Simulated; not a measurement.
# PdS2 (1T (CdI2) bulk type): from bands to localised orbitals, part 2 of 4

Aim: build maximally localised Wannier functions for PdS2 (1T (CdI2) bulk type) from several sets of trial orbitals, and check spreads and centres, and how well the models interpolate the bands. Plan: PBE, anion s p, 6×6×4; PBE, anion s p, 6×6×2; PBE, anion s p, 12×12×6; PBE, anion p, 6×6×4; PBE, metal d and anion p, 6×6×4; PBE, metal d and anion p, disentangled, 6×6×4; PBE, metal d, 6×6×4; r2SCAN, anion s p, 6×6×4; r2SCAN, metal d and anion p, 6×6×4 (level, trial orbitals, Wannier mesh).

Plane waves, PAW. The steps go on from the part before.

## 5. PBE, anion p, 6×6×4

The input, input.yaml:

```yaml
crystal:
  lattice:
    - [3.5597704301, 0.0, 0.0]
    - [-1.7798852151, 3.0828516241, 0.0]
    - [0.0, 0.0, 4.7665702726]
  atoms:
    - { symbol: Pd, position: [0.0, 0.0, 0.0] }
    - { symbol: S, position: [0.3333333333, 0.6666666667, 0.2582536231] }
    - { symbol: S, position: [0.6666666667, 0.3333333333, 0.7417463769] }
kpoints:
  mp_grid: { grid: [6, 6, 4] }
  band_path:
    path:
      - [[0.0, 0.0, 0.0], [0.5, 2.456233692508e-17, 3.25655898736e-18], [0.3333333333333, 0.3333333333333, 3.25655898736e-18], [0.0, 0.0, 0.0], [1.670288135664e-35, -1.438270118163e-35, 0.5], [0.5, 2.456233692508e-17, 0.5], [0.3333333333333, 0.3333333333333, 0.5], [1.670288135664e-35, -1.438270118163e-35, 0.5]]
      - [[0.5, 2.456233692508e-17, 0.5], [0.5, 2.456233692508e-17, 3.25655898736e-18]]
      - [[0.3333333333333, 0.3333333333333, 0.5], [0.3333333333333, 0.3333333333333, 3.25655898736e-18]]
    npoints: 10
hamiltonian:
  xc: pbe
scf:
  occupations: { method: fermi_dirac, width: 0.02 }
  n_extra_bands: 6
output:
  forces: false
  stress: false
  eigenvalues: true
  wannier:
    kmesh: [6, 6, 4]
    projections: [{ species: S, l: p, shell: 3 }]
    minimise: true
    write_hr: true
    conv_tol: 1.0e-08
    max_iter: 3000
```

On the command line:

```
$ dft run input.yaml --threads 4 --pin off --max-ram 3686MiB --backend cpu --events-out ev --progress --plain --runs-dir out
```

The program printed:

```text
Warning: RAYON_NUM_THREADS=4 ignored (pool sized by the plan → 4); use --threads N
scf.n_extra_bands = 6 over 15 filled bands (N_el = 30.0): the run solves 21 bands
Engine: dft, aarch64-unknown-linux-gnu
Pseudopotentials: kind: paw
Pseudopotential: Pd, paw, valence charge 18, recommended cutoff 420 eV (normal), Pd.paw
Pseudopotential: S, paw, valence charge 6, recommended cutoff 420 eV (normal), S.paw
Functional definition: PBE
  parameter kappa = 0.804
  parameter beta = 0.06672455060314922
  exchange = pbe_x(kappa = kappa, mu = beta*pi^2/3)
  correlation = pbe_c(beta = beta)
Crystal: 3 atoms, lattice volume = 52.310 Å³
Basis set: ecut = 420 eV, 993 PW (Γ)
Bands: 21, of which v1, the nominal top of the filled ones, is band 15 counted from 1 (14 counted from 0)
Symmetry: 12 space group operations
Space group: P-3m1 (ITA 164), of the structure as read, at distance tolerance 3.7e-5 Å
k-points: 24 of 144
Non-local potential: Pd, projectors of the file, l = 0: 2, l = 1: 2, l = 2: 2, l = 3: 1
Non-local potential: S, projectors of the file, l = 0: 2, l = 1: 2, l = 2: 2
PAW form: soft (Blöchl's): semilocal exchange-correlation on the pseudo side does not see the compensation charge
PAW one-centre angular grid: Pd, 590 points (default); XC on 64 Gauss nodes
PAW one-centre angular grid: S, 110 points (default); XC on 64 Gauss nodes
Initial density: superposition of atomic densities (neutral atoms: chi_scale 0, normalization atom), corrected by the library's trained network
Initial wavefunctions: pseudopotential atomic-orbital guess
Functional: x = pbe(κ = 0.804, μ = 0.2195149727645171), c = pbe(β = 0.06672455060314922)
SCF iter   1: F=—  HF=-8777.466734 eV  |F-HF|=—  |Δ(HF+E_count)|=         —  Δρ=2.35e-3  dr2=2.34e-3  ethr=1.77e-3  ⟨swp⟩=6.2  Hψ=2545  notcnv=0
preconditioner: auto → Kerker (q_TF=auto, 2.487 Å⁻¹)  [metal: Δε(μ)=0.098 eV  Ē_g=11.034 eV  σ=0.020 eV  W_gap=0.50  n_scr=20 (ndim 8)  ℏωp=24.1 eV  f_vac=0.006  D(μ)=1.13/eV (n_scr^D=2)]
SCF iter   2: F=—  HF=-8777.467351 eV  |F-HF|=—  |Δ(HF+E_count)|=   6.16e-4  Δρ=1.19e-3  dr2=6.36e-4  ethr=7.79e-6  ⟨swp⟩=2.0  Hψ=1064  notcnv=0  defer=29
preconditioner: auto → Resta (q_TF=auto, 2.487 Å⁻¹)  ε∞=5.8  [insulator: Δε(μ)=0.103 eV  Ē_g=11.034 eV  σ=0.020 eV  W_gap=0.50  n_scr=20 (ndim 8)  ℏωp=24.1 eV  f_vac=0.006  D(μ)=1.13/eV (n_scr^D=2)  ε∞_Penn≈5.8]
SCF iter   3: F=—  HF=-8777.467634 eV  |F-HF|=—  |Δ(HF+E_count)|=   2.83e-4  Δρ=2.41e-4  dr2=6.90e-5  ethr=2.12e-6  ⟨swp⟩=2.0  Hψ=796  notcnv=0  defer=29
SCF iter   4: F=—  HF=-8777.467639 eV  |F-HF|=—  |Δ(HF+E_count)|=   5.44e-6  Δρ=9.28e-5  dr2=7.28e-6  ethr=2.30e-7  ⟨swp⟩=2.4  Hψ=632  notcnv=0  defer=29
SCF iter   5: F=—  HF=-8777.467639 eV  |F-HF|=—  |Δ(HF+E_count)|=   2.40e-7  Δρ=2.70e-5  dr2=3.35e-7  ethr=2.43e-8  ⟨swp⟩=2.0  Hψ=677  notcnv=0  defer=29
SCF iter   6: F=-8777.467639 eV  HF=-8777.467639 eV  |F-HF|=2.77e-9  |Δ(HF+E_count)|=   1.32e-8  Δρ=7.71e-6  dr2=2.78e-8  ethr=3.33e-10  ⟨swp⟩=5.7  Hψ=1561  notcnv=0
SCF 1 converged in 6 iterations: F = -8777.467639 eV  dr2 = 2.78e-8
NSCF: frozen V_eff on 93 k-points
NSCF: frozen V_eff on 27 k-points
the Wannier pass solved 27 of the 144 points of its mesh, and has the states at the others by symmetry: states obtained by the crystal's operations at points that were solved too leave a residual of 2.75e-13 eV (read by the count's bands and the next), within 1.11e-5 eV
NSCF: frozen V_eff on 27 k-points
the Wannier pass solved 27 of the 144 points of its mesh, and has the states at the others by symmetry: states obtained by the crystal's operations at points that were solved too leave a residual of 3.69e-13 eV (read by the count's bands and the next), within 1.11e-5 eV
SCF converged after 6 iterations
Free energy (F): -8777.467639 eV
Harris-Foulkes:  -8777.467639 eV  (|F-HF|=2.77e-9)
Internal energy: -8777.466309 eV  (E = F + TS)
E sigma→0 (E₀):  -8777.466974 eV
Entropy (-TS):   -0.001330 eV (-0.443 meV/atom)
Fermi energy:    10.782835 eV
--- Per-component energies (eV) ---
  E_band       = -279.238430
  E_kinetic    = 723.738791
  E_local      = -3174.149251  (includes V_loc(G=0)·N_el)
  E_nonlocal   = 272.918304
  E_hartree    = 1310.523689
  E_xc         = -362.379087
  E_vxc        = -385.964750  (∫ρ·V_xc dr)
  E_paw        = -4949.138495  (= ΣΔE_a)
  E_vpaw       = -336.824736  (= ΣTr[D̂ρ^β])
  E_aug_tail   = 0.000216  (compensation charges beyond the density's cutoff)
  E_ewald      = -2598.980476
  E_smearing   = -0.001330  (= −TS)
  E_closure    = 0.000000  (closes the sum)
  Σ components = -8777.467639   (vs F -8777.467639, Δ=0.00e0)
--- Band table (eV; the first three rows and the last of 24) ---
  k-point 0: bands = ["-75.0343", "-40.7588", "-40.7588", "-40.6718", "-4.2026", "-1.2521", "4.0315", "4.6954", "4.6954", "6.9937", "6.9937", "8.5705", "9.8980", "9.8980", "11.3077", "11.8592", "11.8592", "15.2370", "17.0187", "18.9324", "18.9324"]
  k-point 1: bands = ["-75.0343", "-40.7588", "-40.7588", "-40.6719", "-3.9249", "-1.8714", "4.7244", "4.7244", "4.8370", "6.9754", "6.9754", "8.4433", "9.6151", "9.6151", "10.4788", "12.2981", "12.2981", "15.8221", "17.8279", "18.6885", "18.6885"]
  k-point 2: bands = ["-75.0343", "-40.7588", "-40.7588", "-40.6720", "-3.3805", "-2.6972", "4.7540", "4.7540", "5.8336", "6.9593", "6.9593", "8.0554", "9.3872", "9.3872", "9.7668", "12.7092", "12.7092", "16.7686", "18.2823", "18.4192", "18.4192"]
  k-point 23: bands = ["-75.0334", "-40.7713", "-40.7713", "-40.6693", "-2.1358", "-2.1358", "4.6601", "4.6601", "5.9007", "6.5407", "6.5407", "6.8226", "7.3383", "8.3656", "8.3656", "12.5965", "12.5965", "18.9485", "18.9485", "18.9931", "19.2062"]
Wannier search: line search 1 of at most 3000: gauge-dependent spread (as the search counts it) 0.4311333 Å², largest recent change 1.2e-1 Å² and fall left 8.1e-5 Å² against conv_tol 1.0e-8 Å², 0 stops escaped
```

It took 2.4 s on 4 threads of Arm Neoverse V2, shared host; peak memory 0.35 GiB.

wannier.win, as written (k points left out):

```
! dft wannier90 interface
! projections by site (counted from 0) and shell: 1 3P, 2 3P
! states of the run's bands (counted from 1): combinations of 7-17
! their least projectability: 0.6301
num_bands = 6
num_wann  = 6
num_iter  = 2000
conv_tol = 1e-8
conv_window = 5
guiding_centres = true
write_hr = true

begin unit_cell_cart
Ang
  3.55977043009581  2.8867476037577448e-11  0.0
  -1.779885215072905  3.0828516240891948  0.0
  0.0  0.0  4.7665702726
end unit_cell_cart

begin atoms_frac
Pd  0.0  0.0  0.0
S  0.3333333333333333  0.6666666666666666  0.2582536231
S  0.6666666666666666  0.3333333333333333  0.7417463769
end atoms_frac

mp_grid = 6 6 4
```

wannier.win names the bands that the functions span: combinations of 7-17 (counted from 1; 15 are filled by count, though the bands overlap). Combinations are drawn from entangled bands, so such a model needn't follow any one band.

The head of wannier.spreads.toml:

```toml
omega_i_ang2 = 17.792004135988535
omega_d_ang2 = 0.030552360478760837
omega_od_ang2 = 0.3995431659148475
omega_total_ang2 = 18.222099662382142
least_projectability = 0.6300819920992801
b_vectors_match_mmn = true
n_iter = 33
converged = true
rejected_fitted_steps = 1
```

The functions (centres in Å, on-site energies from the highest level of the last filled band):

| n | x | y | z | spread (Å²) | on-site (eV) | nearest atoms | distance (Å) |
| --- | --- | --- | --- | --- | --- | --- | --- |
| 1 | 0.009 | 2.060 | 1.154 | 2.759 | -2.070 | S2 | 0.08 |
| 2 | -0.056 | 2.136 | 1.031 | 3.176 | -2.343 | S2 | 0.22 |
| 3 | 0.045 | 1.968 | 1.031 | 3.176 | -2.344 | S2 | 0.22 |
| 4 | 1.789 | 1.023 | 3.613 | 2.759 | -2.070 | S3 | 0.08 |
| 5 | 1.723 | 0.947 | 3.735 | 3.176 | -2.343 | S3 | 0.22 |
| 6 | 1.825 | 1.114 | 3.735 | 3.176 | -2.344 | S3 | 0.22 |

The largest hoppings ⟨m, 0|H|n, R⟩, one of each Hermitian pair (signs follow the phases of the functions):

| m | n | R | distance (Å) | t (eV) |
| --- | --- | --- | --- | --- |
| 2 | 3 | 0 1 0 | 3.36 | -0.727 |
| 6 | 5 | 1 1 0 | 3.36 | 0.727 |
| 6 | 6 | 0 1 0 | 3.56 | 0.723 |
| 3 | 3 | 1 1 0 | 3.56 | 0.722 |
| 2 | 2 | 1 0 0 | 3.56 | 0.713 |
| 5 | 5 | 1 0 0 | 3.56 | 0.713 |
| 2 | 5 | 0 1 -1 | 2.80 | -0.605 |
| 5 | 1 | 1 0 0 | 3.36 | -0.587 |
| 2 | 4 | 0 0 0 | 3.36 | 0.587 |
| 1 | 6 | 0 1 -1 | 3.06 | -0.528 |
| 3 | 4 | 0 1 -1 | 3.06 | -0.528 |
| 5 | 3 | 0 0 1 | 2.85 | -0.527 |
| 3 | 4 | 0 1 0 | 3.35 | 0.526 |
| 6 | 2 | 1 0 1 | 2.85 | 0.526 |

Interpolated bands at the corners of the path, eV from the highest level of the last filled band:

| point | e1 | e2 | e3 | e4 | e5 | e6 |
| --- | --- | --- | --- | --- | --- | --- |
| Γ | -4.28 | -1.41 | -1.41 | 0.00 | 0.51 | 0.51 |
| M | -5.74 | -4.21 | -4.05 | -3.76 | -0.31 | 1.46 |
| K | -6.39 | -2.77 | -2.40 | -2.40 | -2.02 | -2.02 |
| Γ | -4.28 | -1.41 | -1.41 | 0.00 | 0.51 | 0.51 |
| A | -3.25 | -1.92 | -1.92 | -1.54 | 1.37 | 1.37 |
| L | -6.13 | -5.82 | -2.93 | -1.57 | 0.07 | 0.23 |
| H | -5.41 | -4.65 | -4.65 | -4.49 | 1.21 | 1.21 |
| A | -3.25 | -1.92 | -1.92 | -1.54 | 1.37 | 1.37 |
| L | -6.13 | -5.82 | -2.93 | -1.57 | 0.07 | 0.23 |
| M | -5.74 | -4.21 | -4.05 | -3.76 | -0.31 | 1.46 |
| H | -5.41 | -4.65 | -4.65 | -4.49 | 1.21 | 1.21 |
| K | -6.39 | -2.77 | -2.40 | -2.40 | -2.02 | -2.02 |

Along the path each interpolated band stays within 0.65, 0.66, 0.37, 0.48, 1.18, 0.93 eV of the nearest computed level, from the lowest band up.

Misses of an eV or more mean that the model does not follow those bands.

## 6. PBE, metal d and anion p, 6×6×4

Edit input.yaml of step 5 so:

```diff
@@ -28,3 +28,3 @@
     kmesh: [6, 6, 4]
-    projections: [{ species: S, l: p, shell: 3 }]
+    projections: [{ species: Pd, l: d, shell: 4 }, { species: S, l: p, shell: 3 }]
     minimise: true
@@ -33 +33,5 @@
     max_iter: 3000
+  write_density: true
+  write_potential: true
+  elf: true
+  volumetric_format: npy
```

On the command line:

```
$ dft run input.yaml --threads 4 --pin off --max-ram 3686MiB --backend cpu --events-out ev --progress --plain --runs-dir out
```

The program printed:

```text
Warning: RAYON_NUM_THREADS=4 ignored (pool sized by the plan → 4); use --threads N
scf.n_extra_bands = 6 over 15 filled bands (N_el = 30.0): the run solves 21 bands
[... 9 set-up lines as earlier in the session ...]
Crystal: 3 atoms, lattice volume = 52.310 Å³
Basis set: ecut = 420 eV, 993 PW (Γ)
Bands: 21, of which v1, the nominal top of the filled ones, is band 15 counted from 1 (14 counted from 0)
[... 2 set-up lines as earlier in the session ...]
k-points: 24 of 144
[... 8 set-up lines as earlier in the session ...]
SCF iter   1: F=—  HF=-8777.466734 eV  |F-HF|=—  |Δ(HF+E_count)|=         —  Δρ=2.35e-3  dr2=2.34e-3  ethr=1.77e-3  ⟨swp⟩=6.2  Hψ=2545  notcnv=0
preconditioner: auto → Kerker (q_TF=auto, 2.487 Å⁻¹)  [metal: Δε(μ)=0.098 eV  Ē_g=11.034 eV  σ=0.020 eV  W_gap=0.50  n_scr=20 (ndim 8)  ℏωp=24.1 eV  f_vac=0.006  D(μ)=1.13/eV (n_scr^D=2)]
SCF iter   2: F=—  HF=-8777.467351 eV  |F-HF|=—  |Δ(HF+E_count)|=   6.16e-4  Δρ=1.19e-3  dr2=6.36e-4  ethr=7.79e-6  ⟨swp⟩=2.0  Hψ=1064  notcnv=0  defer=29
preconditioner: auto → Resta (q_TF=auto, 2.487 Å⁻¹)  ε∞=5.8  [insulator: Δε(μ)=0.103 eV  Ē_g=11.034 eV  σ=0.020 eV  W_gap=0.50  n_scr=20 (ndim 8)  ℏωp=24.1 eV  f_vac=0.006  D(μ)=1.13/eV (n_scr^D=2)  ε∞_Penn≈5.8]
SCF iter   3: F=—  HF=-8777.467634 eV  |F-HF|=—  |Δ(HF+E_count)|=   2.83e-4  Δρ=2.41e-4  dr2=6.90e-5  ethr=2.12e-6  ⟨swp⟩=2.0  Hψ=796  notcnv=0  defer=29
SCF iter   4: F=—  HF=-8777.467639 eV  |F-HF|=—  |Δ(HF+E_count)|=   5.44e-6  Δρ=9.28e-5  dr2=7.28e-6  ethr=2.30e-7  ⟨swp⟩=2.4  Hψ=632  notcnv=0  defer=29
SCF iter   5: F=—  HF=-8777.467639 eV  |F-HF|=—  |Δ(HF+E_count)|=   2.40e-7  Δρ=2.70e-5  dr2=3.35e-7  ethr=2.43e-8  ⟨swp⟩=2.0  Hψ=677  notcnv=0  defer=29
SCF iter   6: F=-8777.467639 eV  HF=-8777.467639 eV  |F-HF|=2.77e-9  |Δ(HF+E_count)|=   1.32e-8  Δρ=7.71e-6  dr2=2.78e-8  ethr=3.33e-10  ⟨swp⟩=5.7  Hψ=1561  notcnv=0
SCF 1 converged in 6 iterations: F = -8777.467639 eV  dr2 = 2.78e-8
NSCF: frozen V_eff on 93 k-points
NSCF: frozen V_eff on 27 k-points
the Wannier pass solved 27 of the 144 points of its mesh, and has the states at the others by symmetry: states obtained by the crystal's operations at points that were solved too leave a residual of 2.75e-13 eV (read by the count's bands and the next), within 1.11e-5 eV
NSCF: frozen V_eff on 27 k-points
the Wannier pass solved 27 of the 144 points of its mesh, and has the states at the others by symmetry: states obtained by the crystal's operations at points that were solved too leave a residual of 4.76e-13 eV (read by the count's bands and the next), within 1.11e-5 eV
SCF converged after 6 iterations
Free energy (F): -8777.467639 eV
Harris-Foulkes:  -8777.467639 eV  (|F-HF|=2.77e-9)
Internal energy: -8777.466309 eV  (E = F + TS)
E sigma→0 (E₀):  -8777.466974 eV
Entropy (-TS):   -0.001330 eV (-0.443 meV/atom)
Fermi energy:    10.782835 eV
--- Per-component energies (eV) ---
  E_band       = -279.238430
  E_kinetic    = 723.738791
  E_local      = -3174.149251  (includes V_loc(G=0)·N_el)
  E_nonlocal   = 272.918304
  E_hartree    = 1310.523689
  E_xc         = -362.379087
  E_vxc        = -385.964750  (∫ρ·V_xc dr)
  E_paw        = -4949.138495  (= ΣΔE_a)
  E_vpaw       = -336.824736  (= ΣTr[D̂ρ^β])
  E_aug_tail   = 0.000216  (compensation charges beyond the density's cutoff)
  E_ewald      = -2598.980476
  E_smearing   = -0.001330  (= −TS)
  E_closure    = 0.000000  (closes the sum)
  Σ components = -8777.467639   (vs F -8777.467639, Δ=0.00e0)
--- Band table (eV; the first three rows and the last of 24) ---
  k-point 0: bands = ["-75.0343", "-40.7588", "-40.7588", "-40.6718", "-4.2026", "-1.2521", "4.0315", "4.6954", "4.6954", "6.9937", "6.9937", "8.5705", "9.8980", "9.8980", "11.3077", "11.8592", "11.8592", "15.2370", "17.0187", "18.9324", "18.9324"]
  k-point 1: bands = ["-75.0343", "-40.7588", "-40.7588", "-40.6719", "-3.9249", "-1.8714", "4.7244", "4.7244", "4.8370", "6.9754", "6.9754", "8.4433", "9.6151", "9.6151", "10.4788", "12.2981", "12.2981", "15.8221", "17.8279", "18.6885", "18.6885"]
  k-point 2: bands = ["-75.0343", "-40.7588", "-40.7588", "-40.6720", "-3.3805", "-2.6972", "4.7540", "4.7540", "5.8336", "6.9593", "6.9593", "8.0554", "9.3872", "9.3872", "9.7668", "12.7092", "12.7092", "16.7686", "18.2823", "18.4192", "18.4192"]
  k-point 23: bands = ["-75.0334", "-40.7713", "-40.7713", "-40.6693", "-2.1358", "-2.1358", "4.6601", "4.6601", "5.9007", "6.5407", "6.5407", "6.8226", "7.3383", "8.3656", "8.3656", "12.5965", "12.5965", "18.9485", "18.9485", "18.9931", "19.2062"]
Wannier search: line search 1 of at most 3000: gauge-dependent spread (as the search counts it) 0.5938681 Å², largest recent change 2.1e-1 Å² and fall left 5.7e-5 Å² against conv_tol 1.0e-8 Å², 0 stops escaped
WARN: <dir> 372 periodic images of 372 elements of H(R) lie 4.88e-4 to 1.95e-3 Å beyond their element's nearest image, near the 9.77e-4 Å window within which an element is shared among its images; whether they share it moves the interpolated H(k) by 2.8e-3 eV (Frobenius norm, root mean square over the Brillouin zone); at the model's own mesh points H(k) does not change
```

It took 3 s on 4 threads of Arm Neoverse V2, shared host; peak memory 0.37 GiB.

wannier.win names the bands that the functions span: 7-17 (counted from 1; 15 are filled by count, though the bands overlap).

The head of wannier.spreads.toml:

```toml
omega_i_ang2 = 13.96698743663817
omega_d_ang2 = 0.008112019665061894
omega_od_ang2 = 0.5855748093379516
omega_total_ang2 = 14.560674265641184
least_projectability = 0.5788966780429708
b_vectors_match_mmn = true
n_iter = 37
converged = true
rejected_fitted_steps = 1
```

The functions (centres in Å, on-site energies from the highest level of the last filled band):

| n | x | y | z | spread (Å²) | on-site (eV) | nearest atoms | distance (Å) |
| --- | --- | --- | --- | --- | --- | --- | --- |
| 1 | 0.000 | 0.000 | 0.000 | 0.825 | -4.064 | Pd1 | 0.00 |
| 2 | 0.000 | 0.000 | 0.000 | 0.954 | -3.573 | Pd1 | 0.00 |
| 3 | 0.000 | 0.000 | 0.000 | 0.943 | -3.614 | Pd1 | 0.00 |
| 4 | 0.000 | 0.000 | 0.000 | 0.970 | -3.824 | Pd1 | 0.00 |
| 5 | 0.000 | 0.000 | 0.000 | 0.959 | -3.865 | Pd1 | 0.00 |
| 6 | -0.001 | 2.056 | 1.293 | 1.604 | -2.934 | S2 | 0.06 |
| 7 | 0.022 | 2.094 | 1.160 | 1.676 | -3.352 | S2 | 0.08 |
| 8 | -0.020 | 2.016 | 1.160 | 1.676 | -3.352 | S2 | 0.08 |
| 9 | 1.779 | 1.027 | 3.474 | 1.604 | -2.934 | S3 | 0.06 |
| 10 | 1.800 | 0.989 | 3.607 | 1.676 | -3.352 | S3 | 0.08 |
| 11 | 1.761 | 1.068 | 3.607 | 1.676 | -3.352 | S3 | 0.08 |

The largest hoppings ⟨m, 0|H|n, R⟩, one of each Hermitian pair (signs follow the phases of the functions):

| m | n | R | distance (Å) | t (eV) |
| --- | --- | --- | --- | --- |
| 11 | 3 | 1 1 1 | 2.33 | -1.246 |
| 3 | 8 | 0 0 0 | 2.33 | 1.242 |
| 7 | 2 | 1 1 0 | 2.33 | 1.034 |
| 10 | 2 | 1 0 1 | 2.33 | -1.026 |
| 8 | 2 | 0 1 0 | 2.36 | -0.949 |
| 11 | 2 | 0 0 1 | 2.36 | -0.941 |
| 9 | 4 | 1 1 1 | 2.43 | 0.851 |
| 4 | 6 | 0 0 0 | 2.43 | -0.850 |

Interpolated bands at the corners of the path, eV from the highest level of the last filled band (the lowest 3 left out):

| point | e4 | e5 | e6 | e7 | e8 | e9 | e10 | e11 |
| --- | --- | --- | --- | --- | --- | --- | --- | --- |
| Γ | -4.31 | -4.31 | -2.74 | -1.41 | -1.41 | 0.00 | 0.55 | 0.55 |
| M | -4.21 | -4.05 | -3.83 | -3.76 | -3.74 | -2.87 | 0.07 | 1.48 |
| K | -4.96 | -4.96 | -4.02 | -2.77 | -2.16 | -2.16 | -0.60 | -0.60 |
| Γ | -4.31 | -4.31 | -2.74 | -1.41 | -1.41 | 0.00 | 0.55 | 0.55 |
| A | -4.35 | -4.35 | -3.25 | -1.92 | -1.92 | -1.54 | 1.40 | 1.40 |
| L | -4.92 | -3.90 | -3.85 | -3.30 | -2.93 | -1.57 | 0.13 | 0.89 |
| H | -4.77 | -4.77 | -4.49 | -3.97 | -2.94 | -2.94 | 1.29 | 1.29 |
| A | -4.35 | -4.35 | -3.25 | -1.92 | -1.92 | -1.54 | 1.40 | 1.40 |
| L | -4.92 | -3.90 | -3.85 | -3.30 | -2.93 | -1.57 | 0.13 | 0.89 |
| M | -4.21 | -4.05 | -3.83 | -3.76 | -3.74 | -2.87 | 0.07 | 1.48 |
| H | -4.77 | -4.77 | -4.49 | -3.97 | -2.94 | -2.94 | 1.29 | 1.29 |
| K | -4.96 | -4.96 | -4.02 | -2.77 | -2.16 | -2.16 | -0.60 | -0.60 |

Along the path each interpolated band stays within 0.00, 0.01, 0.01, 0.01, 0.00, 0.01, 0.01, 0.01, 0.02, 0.03, 0.02 eV of the nearest computed level, from the lowest band up.

(Continued in part 3 of 4.)
